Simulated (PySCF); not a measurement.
# CH₉Ge₂P: core binding energies at several levels of theory, part 2 of 2

PySCF 2.14.0. Atoms count from 0. Earlier steps stand in the parts before.

**8. X-ray photoelectron lines: SCAN, X2C**

The job: settings as JSON, then the geometry in Å.

```
{"job": {"kind": "xps", "basis": "pcX-1"}, "charge": 0, "multiplicity": 1}
P      2.583402     0.462194     0.727304
Ge     1.050510    -0.301010    -0.849704
C     -0.679772    -0.546323     0.030762
Ge    -1.447431     1.096702     0.767809
H      2.108336     1.809844     0.699217
H      3.601579     0.712185    -0.244664
H      1.583876    -1.652646    -1.371522
H      0.897292     0.668165    -2.041625
H     -0.554923    -1.269722     0.851867
H     -1.387757    -0.980968    -0.693209
H     -0.563186     1.607539     1.922916
H     -2.869087     0.836295     1.302440
H     -1.512774     2.185905    -0.321289
```

Method: delta-SCF UKS SCAN, pcX-1 on the ionised atom, pcseg-1 elsewhere, spin-free X2C.

Log:

```text
ground state, core basis on atom 0 (P), 153 functions
  cycle   1  E = -4573.57522921  |g| = 4.03e-01
  cycle   2  E = -4573.51810454  |g| = 5.79e-01
  cycle   3  E = -4573.61640955  |g| = 7.08e-02
  cycle   4  E = -4573.61804558  |g| = 2.58e-02
  cycle   5  E = -4573.61824097  |g| = 6.38e-03
  cycle   6  E = -4573.61825101  |g| = 2.11e-03
  cycle   7  E = -4573.61825231  |g| = 4.34e-04
  E(ground) = -4573.87381134 Eh
hole in P 1s of atom 0
  cycle   1  E = -4493.46152590  |g| = 4.71e+00
  cycle   2  E = -4492.14717674  |g| = 2.40e+00
  cycle   3  E = -4486.16454796  |g| = 2.18e+00
  cycle   4  E = -4494.53580804  |g| = 3.33e-01
  cycle   5  E = -4494.54826851  |g| = 3.36e-01
  cycle   6  E = -4494.61244236  |g| = 6.64e-02
  cycle   7  E = -4494.61454818  |g| = 2.81e-02
  cycle   8  E = -4494.61500597  |g| = 5.01e-03
  cycle   9  E = -4494.61502673  |g| = 1.43e-03
  cycle  10  E = -4494.61502749  |g| = 4.43e-04
  E(ion) = -4494.87230539 Eh   <S^2> = 0.7519   hole on atom = 1.000   binding energy = 2149.740 eV
hole in P 2p of atom 0
  cycle   1  E = -4568.19677731  |g| = 1.38e+00
  cycle   2  E = -4567.62086683  |g| = 1.40e+00
  cycle   3  E = -4568.47468755  |g| = 3.72e-01
  cycle   4  E = -4568.57280500  |g| = 1.64e-01
  cycle   5  E = -4568.58522023  |g| = 8.77e-02
  cycle   6  E = -4568.58982654  |g| = 1.68e-02
  cycle   7  E = -4568.58998996  |g| = 6.11e-03
  cycle   8  E = -4568.59001680  |g| = 1.88e-03
  cycle   9  E = -4568.59001629  |g| = 7.31e-04
  cycle  10  E = -4568.59001559  |g| = 3.82e-04
  E(ion) = -4568.85677191 Eh   <S^2> = 0.7534   hole on atom = 1.002   binding energy = 136.521 eV
  2p3/2 = 136.297 eV   2p1/2 = 137.184 eV
ground state, core basis on atom 2 (C), 141 functions
  cycle   1  E = -4573.50173226  |g| = 5.91e-02
  cycle   2  E = -4573.50041535  |g| = 8.35e-02
  cycle   3  E = -4573.50274345  |g| = 1.10e-02
  cycle   4  E = -4573.50277764  |g| = 4.37e-03
  cycle   5  E = -4573.50278322  |g| = 1.04e-03
  cycle   6  E = -4573.50278511  |g| = 2.10e-04
  E(ground) = -4573.78903019 Eh
hole in C 1s of atom 2
  cycle   1  E = -4562.24857170  |g| = 1.51e+00
  cycle   2  E = -4561.25578827  |g| = 1.96e+00
  cycle   3  E = -4562.77243892  |g| = 3.82e-01
  cycle   4  E = -4562.83339806  |g| = 1.27e-01
  cycle   5  E = -4562.84264396  |g| = 5.15e-02
  cycle   6  E = -4562.84456445  |g| = 7.55e-03
  cycle   7  E = -4562.84460804  |g| = 3.19e-03
  cycle   8  E = -4562.84461764  |g| = 1.19e-03
  cycle   9  E = -4562.84461728  |g| = 4.84e-04
  E(ion) = -4563.13056488 Eh   <S^2> = 0.7703   hole on atom = 1.000   binding energy = 290.032 eV
```

Run time: 17 s. Hardware: 1 thread of Arm Neoverse V1, shared host; peak memory 0.44 GiB.

Binding energies by hole, beside the orbital energy of the ground state; the difference holds orbital relaxation and, for a density functional, its self-interaction error:

```
     hole  stands for                   environment  ΔSCF (eV; 2p as the shell's mean)  −ε (eV)   ⟨S²⟩
P1s on P0          P0  phosphorus bonded to Ge, 2 H                            2149.74   2092.7  0.752
P2p on P0          P0  phosphorus bonded to Ge, 2 H                             136.59    125.7  0.753
C1s on C2          C2        sp3 CH2 bonded to 2 Ge                             290.03    273.9  0.770
```

With the spin-orbit splitting: P0 2p3/2 136.30, 2p1/2 137.18 eV. The table gives each 2p level as the mean over the whole 2p shell (two parts 2p3/2, one part 2p1/2), which differs a little from the single hole in the log.

**9. Core-electron binding energies: SCAN, X2C**

Settings changed since step 8:

```diff
@@ -1,2 +1,2 @@
-{"job": {"kind": "xps", "basis": "pcX-1"}, "charge": 0, "multiplicity": 1}
+{"job": {"kind": "xps", "basis": "def2-TZVP"}, "charge": 0, "multiplicity": 1}
 P      2.583402     0.462194     0.727304
```

With the program's defaults for keys left out, this is: delta-SCF UKS SCAN, def2-TZVP on the ionised atom, pcseg-1 elsewhere, spin-free X2C.

Log:

```text
ground state, core basis on atom 0 (P), 150 functions
  cycle   1  E = -4573.49582541  |g| = 4.03e-01
  cycle   2  E = -4573.44027691  |g| = 5.77e-01
  cycle   3  E = -4573.53767477  |g| = 7.40e-02
  cycle   4  E = -4573.53948376  |g| = 2.47e-02
  cycle   5  E = -4573.53965868  |g| = 6.23e-03
  cycle   6  E = -4573.53967674  |g| = 2.35e-03
  cycle   7  E = -4573.53967786  |g| = 4.39e-04
  E(ground) = -4573.79685182 Eh
hole in P 1s of atom 0
  cycle   1  E = -4493.36085812  |g| = 3.19e+00
  cycle   2  E = -4491.65841406  |g| = 2.13e+00
  cycle   3  E = -4486.65066465  |g| = 2.24e+00
  cycle   4  E = -4494.34136313  |g| = 2.59e-01
  cycle   5  E = -4494.34998198  |g| = 2.41e-01
  cycle   6  E = -4494.38643149  |g| = 4.58e-02
  cycle   7  E = -4494.38753051  |g| = 2.07e-02
  cycle   8  E = -4494.38778676  |g| = 3.20e-03
  cycle   9  E = -4494.38779343  |g| = 1.11e-03
  cycle  10  E = -4494.38779682  |g| = 3.73e-04
  E(ion) = -4494.64644065 Eh   <S^2> = 0.7519   hole on atom = 1.000   binding energy = 2153.792 eV
hole in P 2p of atom 0
  cycle   1  E = -4568.11336872  |g| = 1.33e+00
  cycle   2  E = -4566.33250593  |g| = 1.60e+00
  cycle   3  E = -4568.18424300  |g| = 5.90e-01
  cycle   4  E = -4568.48774655  |g| = 1.36e-01
  cycle   5  E = -4568.49126714  |g| = 1.30e-01
  cycle   6  E = -4568.50122164  |g| = 2.72e-02
  cycle   7  E = -4568.50165330  |g| = 8.80e-03
  cycle   8  E = -4568.50170513  |g| = 2.74e-03
  cycle   9  E = -4568.50171231  |g| = 1.02e-03
  cycle  10  E = -4568.50171223  |g| = 4.62e-04
  E(ion) = -4568.77123983 Eh   <S^2> = 0.7533   hole on atom = 1.002   binding energy = 136.754 eV
  2p3/2 = 136.534 eV   2p1/2 = 137.407 eV
ground state, core basis on atom 2 (C), 148 functions
  cycle   1  E = -4573.52296251  |g| = 3.66e-02
  cycle   2  E = -4573.52254995  |g| = 4.75e-02
  cycle   3  E = -4573.52340666  |g| = 5.94e-03
  cycle   4  E = -4573.52342093  |g| = 2.24e-03
  cycle   5  E = -4573.52342120  |g| = 7.65e-04
  cycle   6  E = -4573.52342597  |g| = 1.43e-04
  E(ground) = -4573.81009363 Eh
hole in C 1s of atom 2
  cycle   1  E = -4562.26704342  |g| = 1.48e+00
  cycle   2  E = -4561.31256994  |g| = 1.80e+00
  cycle   3  E = -4562.74195637  |g| = 4.46e-01
  cycle   4  E = -4562.83654688  |g| = 1.25e-01
  cycle   5  E = -4562.84568752  |g| = 5.65e-02
  cycle   6  E = -4562.84792761  |g| = 7.24e-03
  cycle   7  E = -4562.84797187  |g| = 3.12e-03
  cycle   8  E = -4562.84798055  |g| = 1.30e-03
  cycle   9  E = -4562.84797995  |g| = 4.53e-04
  E(ion) = -4563.13410351 Eh   <S^2> = 0.7688   hole on atom = 1.000   binding energy = 290.508 eV
```

It took 19 s on 1 thread of Arm Neoverse V1, shared host; peak memory 0.46 GiB.

The holes in one table. −ε is the ground-state orbital energy:

```
     hole  stands for                   environment  ΔSCF (eV; 2p as the shell's mean)  −ε (eV)   ⟨S²⟩
P1s on P0          P0  phosphorus bonded to Ge, 2 H                            2153.79   2093.8  0.752
P2p on P0          P0  phosphorus bonded to Ge, 2 H                             136.82    125.8  0.753
C1s on C2          C2        sp3 CH2 bonded to 2 Ge                             290.51    273.9  0.769
```

With the spin-orbit splitting: P0 2p3/2 136.53, 2p1/2 137.41 eV. The table gives each 2p level as the mean over the whole 2p shell (two parts 2p3/2, one part 2p1/2), which differs a little from the single hole in the log.

**10. Core-electron binding energies: SCAN, non-relativistic**

Settings changed since step 9:

```diff
@@ -1,2 +1,2 @@
-{"job": {"kind": "xps", "basis": "def2-TZVP"}, "charge": 0, "multiplicity": 1}
+{"job": {"kind": "xps", "x2c": false}, "charge": 0, "multiplicity": 1}
 P      2.583402     0.462194     0.727304
```

Level: delta-SCF UKS SCAN, pcX-2 on the ionised atom, pcseg-1 elsewhere, non-relativistic.

Log:

```text
ground state, core basis on atom 0 (P), 173 functions
  cycle   1  E = -4538.29324458  |g| = 5.62e-01
  cycle   2  E = -4538.23526983  |g| = 6.11e-01
  cycle   3  E = -4538.33674462  |g| = 1.69e-01
  cycle   4  E = -4538.34478670  |g| = 4.97e-02
  cycle   5  E = -4538.34553302  |g| = 1.26e-02
  cycle   6  E = -4538.34557680  |g| = 3.21e-03
  cycle   7  E = -4538.34558082  |g| = 6.84e-04
  cycle   8  E = -4538.34558423  |g| = 3.23e-04
  E(ground) = -4538.59940827 Eh
hole in P 1s of atom 0
  cycle   1  E = -4458.41158338  |g| = 4.68e+00
  cycle   2  E = -4456.79222436  |g| = 2.49e+00
  cycle   3  E = -4446.97532640  |g| = 2.54e+00
  cycle   4  E = -4459.44108192  |g| = 4.19e-01
  cycle   5  E = -4459.47144408  |g| = 3.88e-01
  cycle   6  E = -4459.55701339  |g| = 6.73e-02
  cycle   7  E = -4459.55872379  |g| = 3.99e-02
  cycle   8  E = -4459.55964002  |g| = 7.36e-03
  cycle   9  E = -4459.55966738  |g| = 2.30e-03
  cycle  10  E = -4459.55967309  |g| = 6.64e-04
  cycle  11  E = -4459.55967345  |g| = 2.43e-04
  E(ion) = -4459.81365564 Eh   <S^2> = 0.7520   hole on atom = 1.000   binding energy = 2143.870 eV
hole in P 2p of atom 0
  cycle   1  E = -4532.92462579  |g| = 1.38e+00
  cycle   2  E = -4531.22060226  |g| = 1.67e+00
  cycle   3  E = -4533.03101803  |g| = 5.69e-01
  cycle   4  E = -4533.30627057  |g| = 1.46e-01
  cycle   5  E = -4533.30995706  |g| = 1.26e-01
  cycle   6  E = -4533.31916330  |g| = 3.05e-02
  cycle   7  E = -4533.31967264  |g| = 1.04e-02
  cycle   8  E = -4533.31974395  |g| = 3.59e-03
  cycle   9  E = -4533.31975135  |g| = 9.91e-04
  cycle  10  E = -4533.31975337  |g| = 5.42e-04
  cycle  11  E = -4533.31975471  |g| = 1.85e-04
  E(ion) = -4533.58489406 Eh   <S^2> = 0.7537   hole on atom = 1.002   binding energy = 136.452 eV
  2p3/2 = 136.225 eV   2p1/2 = 137.105 eV
ground state, core basis on atom 2 (C), 162 functions
  cycle   1  E = -4538.31688010  |g| = 5.15e-02
  cycle   2  E = -4538.31647853  |g| = 4.71e-02
  cycle   3  E = -4538.31724123  |g| = 1.51e-02
  cycle   4  E = -4538.31731621  |g| = 5.73e-03
  cycle   5  E = -4538.31733050  |g| = 9.29e-04
  cycle   6  E = -4538.31733298  |g| = 1.77e-04
  E(ground) = -4538.60037748 Eh
hole in C 1s of atom 2
  cycle   1  E = -4527.06561550  |g| = 1.51e+00
  cycle   2  E = -4526.06634482  |g| = 1.98e+00
  cycle   3  E = -4527.59607901  |g| = 3.68e-01
  cycle   4  E = -4527.65115659  |g| = 1.38e-01
  cycle   5  E = -4527.66195470  |g| = 5.12e-02
  cycle   6  E = -4527.66367821  |g| = 9.56e-03
  cycle   7  E = -4527.66373870  |g| = 4.32e-03
  cycle   8  E = -4527.66375586  |g| = 1.22e-03
  cycle   9  E = -4527.66375517  |g| = 5.80e-04
  cycle  10  E = -4527.66375725  |g| = 1.52e-04
  E(ion) = -4527.94647301 Eh   <S^2> = 0.7704   hole on atom = 1.000   binding energy = 289.908 eV
```

It took 20 s on 1 thread of Arm Neoverse V1, shared host; peak memory 0.52 GiB.

The holes in one table. −ε is the ground-state orbital energy:

```
     hole  stands for                   environment  ΔSCF (eV; 2p as the shell's mean)  −ε (eV)   ⟨S²⟩
P1s on P0          P0  phosphorus bonded to Ge, 2 H                            2143.87   2087.1  0.752
P2p on P0          P0  phosphorus bonded to Ge, 2 H                             136.52    125.7  0.754
C1s on C2          C2        sp3 CH2 bonded to 2 Ge                             289.91    273.9  0.770
```

With the spin-orbit splitting: P0 2p3/2 136.23, 2p1/2 137.11 eV. The table gives each 2p level as the mean over the whole 2p shell (two parts 2p3/2, one part 2p1/2), which differs a little from the single hole in the log.

**11. Summary of results**

What follows sums up all 2 parts.

| quantity | value |
| --- | --- |
| point group | C1 |
| rotational constants (main isotopes) | 3.26, 0.90, 0.75 GHz |
| P1s binding energies, SCAN/pcX-2 | P0 2149.71 eV |
| P2p binding energies, SCAN/pcX-2 | P0 136.47 eV |
| C1s binding energies, SCAN/pcX-2 | C2 290.03 eV |
| P1s binding energies, B3LYP/pcX-2 | P0 2147.97 eV |
| P2p binding energies, B3LYP/pcX-2 | P0 136.29 eV |
| C1s binding energies, B3LYP/pcX-2 | C2 290.02 eV |
| P1s binding energies, PBE0/pcX-2 | P0 2147.25 eV |
| P2p binding energies, PBE0/pcX-2 | P0 136.05 eV |
| C1s binding energies, PBE0/pcX-2 | C2 289.56 eV |
| P1s binding energies, PBE/pcX-2 | P0 2146.00 eV |
| P2p binding energies, PBE/pcX-2 | P0 135.69 eV |
| C1s binding energies, PBE/pcX-2 | C2 289.21 eV |
| P1s binding energies, HF/pcX-2 | P0 2150.65 eV |
| P2p binding energies, HF/pcX-2 | P0 135.91 eV |
| C1s binding energies, HF/pcX-2 | C2 289.69 eV |
| P1s binding energies, SCAN/pcX-1 | P0 2149.74 eV |
| P2p binding energies, SCAN/pcX-1 | P0 136.59 eV |
| C1s binding energies, SCAN/pcX-1 | C2 290.03 eV |
| P1s binding energies, SCAN/def2-TZVP | P0 2153.79 eV |
| P2p binding energies, SCAN/def2-TZVP | P0 136.82 eV |
| C1s binding energies, SCAN/def2-TZVP | C2 290.51 eV |
| P1s binding energies, SCAN/pcX-2, non-relativistic | P0 2143.87 eV |
| P2p binding energies, SCAN/pcX-2, non-relativistic | P0 136.52 eV |
| C1s binding energies, SCAN/pcX-2, non-relativistic | C2 289.91 eV |

**Reading.** Over 7 steps the energy fell by 0.176 eV; of the close pairs, Ge3–H10 changed most, 1.482 to 1.542 Å. No frequency check was run at this level, so the end point may be a saddle.
